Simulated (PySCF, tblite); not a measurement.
**Al₃H₆LiN₃+, an adsorbate on a surface model (aluminium nitride ring): infrared bands, interaction energy, NMR shifts and electronic excitations**

Aim: the infrared bands, interaction energy, NMR shifts and electronic excitations of `[NH]1[AlH][NH][AlH][NH][AlH]1` with `[Li+]`.

Computed with tblite 0.8.0 and PySCF 2.14.0; each step states its level. No surroundings beyond the atoms listed, unless a continuum is named. Atoms count from 0, parts from 1.

### 1 The system as given

13 atoms, charge 1, multiplicity 1; geometry: rigid parts in contact. Parts: 1 = atoms 0–11, `[NH]1[AlH][NH][AlH][NH][AlH]1`, charge 0; 2 = atom 12, `[Li+]`, charge 1.

### 2 Bringing the parts together with GFN2-xTB

Job settings and geometry (Å):

```
{"job": {"kind": "dock", "xc": "GFN2-xTB", "basis": "xTB"}, "charge": 1, "multiplicity": 1, "parts": [{"atoms": "0-11", "charge": 0, "multiplicity": 1}, {"atoms": "12-12", "charge": 1, "multiplicity": 1}]}
N      1.634407    -0.207664     0.678879
Al     0.525561     0.999000     1.445479
N     -1.122089     1.186136     0.721403
Al    -1.679850     0.215182    -0.699615
N     -0.511814    -0.972390    -1.405272
Al     1.155416    -1.213574    -0.746192
H      2.567928    -0.329737     1.069293
H      0.961341     1.818943     2.655363
H     -1.765030     1.861482     1.133224
H     -3.079527     0.390457    -1.279182
H     -0.804965    -1.527079    -2.208524
H      2.118624    -2.220757    -1.364855
Li     1.619970     1.399163    -0.877055
```

Level: GFN2-xTB search for minima from random contacts, gas phase.

Launch:

```
$ OMP_NUM_THREADS=1 python cluster_run.py task.json out
```

The driver reads the jobs from task.json and runs them one after another.

What it wrote:

```text
step      E/eV     max force
  0    -410.40350    1.063
  1    -410.45320    0.972
  2    -410.52741    0.730
  3    -410.55897    0.547
  4    -410.59830    0.526
  5    -410.61489    0.335
  6    -410.62711    0.219
  7    -410.63299    0.248
  8    -410.64194    0.292
  9    -410.64948    0.217
 10    -410.65648    0.221
 11    -410.66236    0.229
 12    -410.66981    0.227
 13    -410.67899    0.273
 14    -410.68900    0.339
 15    -410.70086    0.325
 16    -410.71374    0.354
 17    -410.72495    0.363
 18    -410.73710    0.305
 19    -410.74940    0.232
 20    -410.76175    0.374
 21    -410.77807    0.480
 22    -410.80509    0.540
 23    -410.83701    0.628
 24    -410.86662    0.744
 25    -410.88245    0.735
 26    -410.91045    0.485
 27    -410.93237    0.379
 28    -410.94462    0.348
 29    -410.96161    0.335
 30    -410.99434    0.598
 31    -411.03126    0.772
 32    -411.07236    0.586
 33    -411.10567    0.618
 34    -411.11132    0.685
 35    -411.12638    0.285
 36    -411.13394    0.223
 37    -411.14279    0.292
 38    -411.14676    0.150
 39    -411.14888    0.187
 40    -411.15117    0.157
 41    -411.15576    0.136
 42    -411.15915    0.139
 43    -411.16108    0.110
 44    -411.16203    0.082
 45    -411.16282    0.104
 46    -411.16401    0.148
 47    -411.16579    0.153
 48    -411.16816    0.143
 49    -411.17089    0.149
 50    -411.17379    0.154
 51    -411.17682    0.176
 52    -411.17971    0.148
 53    -411.18233    0.135
 54    -411.18501    0.145
 55    -411.18812    0.190
 56    -411.19125    0.196
 57    -411.19352    0.123
 58    -411.19495    0.097
 59    -411.19596    0.090
 60    -411.19711    0.110
 61    -411.19911    0.151
 62    -411.20254    0.185
 63    -411.20756    0.194
 64    -411.21314    0.141
 65    -411.21755    0.122
 66    -411.21980    0.097
 67    -411.22093    0.099
 68    -411.22156    0.122
 69    -411.22301    0.062
 70    -411.22398    0.059
 71    -411.22475    0.059
 72    -411.22508    0.038
 73    -411.22541    0.051
 74    -411.22583    0.066
 75    -411.22633    0.063
 76    -411.22666    0.038
 77    -411.22680    0.022
 78    -411.22687    0.022
 79    -411.22695    0.024
 80    -411.22704    0.018
 81    -411.22709    0.011

distinct minima (kcal/mol above the lowest): 0.00 16.76
binding energy -59.491 kcal/mol
```

The steps of the relaxation:

```
step  energy from step 0 (eV)  largest force (eV/Å)
   0                   0.0000                1.0626
   3                  -0.1555                0.5468
   6                  -0.2236                0.2193
   9                  -0.2460                0.2171
  12                  -0.2663                0.2275
  15                  -0.2974                0.3251
  18                  -0.3336                0.3050
  21                  -0.3746                0.4798
  24                  -0.4631                0.7437
  27                  -0.5289                0.3793
  30                  -0.5908                0.5982
  33                  -0.7022                0.6176
  36                  -0.7304                0.2231
  39                  -0.7454                0.1866
  42                  -0.7557                0.1392
  45                  -0.7593                0.1049
  48                  -0.7647                0.1433
  51                  -0.7733                0.1766
  54                  -0.7815                0.1451
  57                  -0.7900                0.1230
  60                  -0.7936                0.1098
  63                  -0.8041                0.1938
  66                  -0.8163                0.0973
  69                  -0.8195                0.0621
  72                  -0.8216                0.0382
  75                  -0.8228                0.0636
  78                  -0.8234                0.0215
  81                  -0.8236                0.0110
```

Distances of close pairs at the start and the end, largest changes first:

```
   bond  before (Å)  after (Å)  change (Å)
N4–Li12       3.232      2.182      -1.051
N2–Li12       3.181      2.176      -1.005
N0–Li12       2.237      2.186      -0.051
 N4–Al5       1.809      1.822      +0.013
 Al3–N4       1.809      1.822      +0.013
 Al1–N2       1.809      1.822      +0.013
 N2–Al3       1.809      1.822      +0.013
 N0–Al5       1.809      1.821      +0.013
```

The start already departs from the parts as drawn, at N0–Li12.

Bonds that formed: N2–Li12, N4–Li12.

Contacts between the parts in the structure taken on (a selection, picked against the atoms' radii; other short pairs can be missing):

```
    atoms  distance (Å)  kind (by distance and angle)  angle (°)
N2···Li12          2.18              bonding distance          –
N4···Li12          2.18              bonding distance          –
N0···Li12          2.19              bonding distance          –
```

Minima and a leading contact of each: 0.00 kcal/mol, N2···Li12 2.18 Å (bond); 16.76 kcal/mol, H11···Li12 1.70 Å (bond).

### 3 Harmonic vibrations: GFN2-xTB

Job settings and geometry (Å):

```
{"job": {"kind": "ir", "xc": "GFN2-xTB", "basis": "xTB"}, "charge": 1, "multiplicity": 1, "parts": [{"atoms": "0-11", "charge": 0, "multiplicity": 1}, {"atoms": "12-12", "charge": 1, "multiplicity": 1}]}
N      1.825279     0.217735     0.315557
Al     0.497806     0.822718     1.406695
N     -0.755701     1.571076     0.316314
Al    -1.476583     0.153446    -0.572432
N     -0.177027    -0.460119    -1.692589
Al     1.080798    -1.178422    -0.586765
H      2.788532     0.164216     0.648207
H      0.316348     0.475405     2.871403
H     -1.347829     2.333575     0.646860
H     -2.763647    -0.560913    -0.214584
H     -0.418987    -0.917738    -2.572230
H      1.247750    -2.645902    -0.249267
Li     0.803231     1.424085    -1.194223
```

Level: GFN2-xTB harmonic vibrations, gas phase.

What it wrote:

```text
mode    cm-1     km/mol
  1      74.4      2.33
  2      77.6      2.11
  3     121.9      0.27
  4     188.9      8.82
  5     191.8      8.43
  6     276.1     12.79
  7     277.2     12.85
  8     310.2     66.68
  9     376.6     58.50
 10     378.4     57.39
 11     428.0     49.82
 12     460.9    110.58
 13     486.3      0.81
 14     500.2    117.31
 15     501.0    112.44
 16     559.8    133.88
 17     570.9    102.27
 18     571.4    105.64
 19     655.0    204.23
 20     665.0     18.63
 21     665.9     18.04
 22     697.4      0.08
 23     743.9    188.49
 24     744.4    188.20
 25     774.8      0.22
 26     821.9    375.19
 27     823.1    376.27
 28    1921.9     99.97
 29    1928.2     95.11
 30    1933.9    172.55
 31    3305.5     11.51
 32    3312.0     22.30
 33    3313.5     22.43
```

The strongest bands and the atoms that carry them:

```
cm⁻¹  km/mol                                  atoms
 655   204.2              N4 21 %, N0 21 %, N2 18 %
 744   188.5    Al5 27 %, H8 15 %, N4 13 %, N0 12 %
 744   188.2  Al1 21 %, Al3 19 %, N2 16 %, H10 12 %
 822   375.2    N2 30 %, H8 25 %, N4 14 %, H10 11 %
 823   376.3    N0 29 %, H6 23 %, N4 19 %, H10 15 %
1934   172.6                      H9 49 %, H11 39 %
```

Strongest bands of the parts alone (cm⁻¹, km/mol): part 1: 458 (560), 1876 (688), 1877 (680).

On forming the cluster at 298.15 K and 1 atm (harmonic, kcal/mol): zero-point energy +2.12, all enthalpy terms beyond the electronic energy +1.16, −TΔS +8.31.

### 4 Counterpoise and decomposition: PBE0-D3(BJ)/def2-SVPD

Settings changed since step 3:

```diff
@@ -1,2 +1,2 @@
-{"job": {"kind": "ir", "xc": "GFN2-xTB", "basis": "xTB"}, "charge": 1, "multiplicity": 1, "parts": [{"atoms": "0-11", "charge": 0, "multiplicity": 1}, {"atoms": "12-12", "charge": 1, "multiplicity": 1}]}
+{"job": {"kind": "inter", "xc": "PBE0", "basis": "def2-SVPD", "disp": "d3bj", "pairs": false}, "charge": 1, "multiplicity": 1, "parts": [{"atoms": "0-11", "charge": 0, "multiplicity": 1}, {"atoms": "12-12", "charge": 1, "multiplicity": 1}]}
 N      1.825279     0.217735     0.315557
```

Method: PBE0-D3(BJ)/def2-SVPD interaction energy, counterpoise and uncorrected, gas phase.

What it wrote:

```text
part 1, own basis, geometry of the cluster
coarse grid: 11784 points
cycle   1  E = -894.1002088818  dE =  4.383e-01  |g| = 9.291e-01  |ddm| = 4.350e+00
cycle   2  E = -893.4844260272  dE =  6.158e-01  |g| = 1.783e+00  |ddm| = 3.353e+00
cycle   3  E = -894.3062021375  dE = -8.218e-01  |g| = 8.600e-02  |ddm| = 2.435e+00
cycle   4  E = -894.3088713235  dE = -2.669e-03  |g| = 2.769e-02  |ddm| = 3.300e-01
cycle   5  E = -894.3091377886  dE = -2.665e-04  |g| = 7.093e-03  |ddm| = 7.178e-02
cycle   6  E = -894.3091535508  dE = -1.576e-05  |g| = 1.565e-03  |ddm| = 1.412e-02
cycle   7  E = -894.3091538572  dE = -3.064e-07  |g| = 1.216e-03  |ddm| = 3.396e-03
final grid: 100880 points
cycle   8  E = -894.4182338821  dE = -2.936e-06  |g| = 9.310e-03  |ddm| = 4.558e-02
cycle   9  E = -894.4181892543  dE =  4.463e-05  |g| = 1.659e-02  |ddm| = 2.772e-02
cycle  10  E = -894.4182538849  dE = -6.463e-05  |g| = 3.493e-04  |ddm| = 1.913e-02
cycle  11  E = -894.4182539194  dE = -3.450e-08  |g| = 1.478e-04  |ddm| = 1.021e-03
cycle  12  E = -894.4182539233  dE = -3.918e-09  |g| = 7.628e-05  |ddm| = 2.533e-04
cycle  13  E = -894.4182539248  dE = -1.467e-09  |g| = 8.561e-06  |ddm| = 1.217e-04
cycle  14  E = -894.4182539248  dE = -2.183e-11  |g| = 2.750e-06  |ddm| = 1.847e-05
converged SCF energy = -894.4182539248

part 2, own basis, geometry of the cluster
coarse grid: 1080 points
cycle   1  E = -7.2608544939  dE =  1.790e-01  |g| = 1.699e-02  |ddm| = 8.168e-01
cycle   2  E = -7.2609212538  dE = -6.676e-05  |g| = 1.678e-04  |ddm| = 2.216e-02
cycle   3  E = -7.2609212605  dE = -6.684e-09  |g| = 1.742e-06  |ddm| = 1.111e-04
final grid: 10848 points
cycle   4  E = -7.2582414372  dE = -1.734e-07  |g| = 8.272e-06  |ddm| = 1.178e-03
cycle   5  E = -7.2582414373  dE = -1.623e-11  |g| = 1.370e-07  |ddm| = 6.237e-06
converged SCF energy = -7.2582414373

part 1, own basis, relaxed alone
coarse grid: 11784 points
cycle   1  E = -894.2107822371  dE =  2.591e-01  |g| = 8.748e-01  |ddm| = 4.511e+00
cycle   2  E = -893.8554932128  dE =  3.553e-01  |g| = 1.467e+00  |ddm| = 2.072e+00
cycle   3  E = -894.3859106265  dE = -5.304e-01  |g| = 6.277e-02  |ddm| = 1.288e+00
cycle   4  E = -894.3871730981  dE = -1.262e-03  |g| = 8.687e-03  |ddm| = 1.319e-01
cycle   5  E = -894.3872020217  dE = -2.892e-05  |g| = 1.926e-03  |ddm| = 2.153e-02
cycle   6  E = -894.3872029743  dE = -9.526e-07  |g| = 6.191e-04  |ddm| = 4.232e-03
final grid: 100880 points
cycle   7  E = -894.4965837173  dE = -4.936e-06  |g| = 8.864e-03  |ddm| = 5.216e-02
cycle   8  E = -894.4965522515  dE =  3.147e-05  |g| = 1.471e-02  |ddm| = 1.928e-02
cycle   9  E = -894.4966015624  dE = -4.931e-05  |g| = 2.593e-04  |ddm| = 1.213e-02
cycle  10  E = -894.4966015792  dE = -1.680e-08  |g| = 8.209e-05  |ddm| = 6.752e-04
cycle  11  E = -894.4966015807  dE = -1.561e-09  |g| = 4.300e-05  |ddm| = 1.300e-04
cycle  12  E = -894.4966015811  dE = -4.127e-10  |g| = 9.080e-06  |ddm| = 4.525e-05
converged SCF energy = -894.4966015811

part 2, own basis, relaxed alone: E = -7.2582414373 (as before)

cluster
final grid: 111728 points
cycle   1  E = -901.7638549066  dE = -3.578e-02  |g| = 3.081e-01  |ddm| = 2.468e+00
cycle   2  E = -901.7478921603  dE =  1.596e-02  |g| = 4.148e-01  |ddm| = 1.355e+00
cycle   3  E = -901.7906822546  dE = -4.279e-02  |g| = 7.247e-02  |ddm| = 6.439e-01
cycle   4  E = -901.7918916183  dE = -1.209e-03  |g| = 3.193e-03  |ddm| = 1.353e-01
cycle   5  E = -901.7918938223  dE = -2.204e-06  |g| = 2.031e-03  |ddm| = 1.312e-02
cycle   6  E = -901.7918951453  dE = -1.323e-06  |g| = 1.263e-04  |ddm| = 6.119e-03
cycle   7  E = -901.7918951496  dE = -4.282e-09  |g| = 1.018e-04  |ddm| = 4.262e-04
cycle   8  E = -901.7918951520  dE = -2.384e-09  |g| = 2.003e-05  |ddm| = 1.651e-04
cycle   9  E = -901.7918951521  dE = -1.255e-10  |g| = 3.183e-06  |ddm| = 4.728e-05
converged SCF energy = -901.7918951521

part 1 in the basis of the cluster
final grid: 111728 points
cycle   1  E = -894.4199189299  dE = -1.674e-03  |g| = 2.286e-03  |ddm| = 1.463e+00
cycle   2  E = -894.4199216781  dE = -2.748e-06  |g| = 1.047e-03  |ddm| = 5.742e-02
cycle   3  E = -894.4199217680  dE = -8.990e-08  |g| = 9.415e-04  |ddm| = 6.021e-03
cycle   4  E = -894.4199219795  dE = -2.115e-07  |g| = 2.628e-04  |ddm| = 1.479e-03
cycle   5  E = -894.4199219971  dE = -1.767e-08  |g| = 8.569e-06  |ddm| = 3.787e-04
cycle   6  E = -894.4199219972  dE = -3.593e-11  |g| = 1.551e-06  |ddm| = 8.097e-05
converged SCF energy = -894.4199219972

part 2 in the basis of the cluster
final grid: 111728 points
cycle   1  E = -7.2586906585  dE = -4.493e-04  |g| = 1.318e-03  |ddm| = 1.516e-01
cycle   2  E = -7.2586909462  dE = -2.877e-07  |g| = 4.164e-05  |ddm| = 7.486e-03
cycle   3  E = -7.2586909465  dE = -3.159e-10  |g| = 1.509e-06  |ddm| = 7.239e-05
converged SCF energy = -7.2586909465

Interaction energy (kcal/mol)
  counterpoise      -73.202
  uncorrected       -74.536
  dispersion part    -2.116
  deformation        48.766
  binding           -24.436

Decomposition of the uncorrected value (kcal/mol)
  electrostatic     -49.136
  Pauli              16.764
  orbital           -40.047
  dispersion         -2.116

Charge of each part in the cluster: 0.036 0.964
```

Run time: 39 s. Hardware: 1 thread of Intel Xeon 6975P-C, shared host; peak memory 0.59 GiB.

Contacts at this geometry (a selection, picked against the atoms' radii; other short pairs can be missing):

```
    atoms  distance (Å)  kind (by distance and angle)  angle (°)
N2···Li12          2.18              bonding distance          –
N4···Li12          2.18              bonding distance          –
N0···Li12          2.19              bonding distance          –
```

The decomposition goes in steps from the parts' own densities: electrostatics between them unchanged, then the rise on making their orbitals orthogonal (called Pauli here; it holds the exchange-correlation between the parts too, so it can be small or negative at long range), then orbital relaxation, then the dispersion term. Charges of the parts share the cluster's density out in proportion to the parts' own densities.

The SCF energies in the log hold no dispersion term; the tabulated energies do.

The parts:

```
part                         SMILES  deformation (kcal/mol)  HOMO alone (eV)  charge in the cluster (e)
   1  [NH]1[AlH][NH][AlH][NH][AlH]1                   48.77            -7.38                      0.036
   2                          [Li+]                    0.00           -64.43                      0.964
```


(Continued in part 2 of 2.)
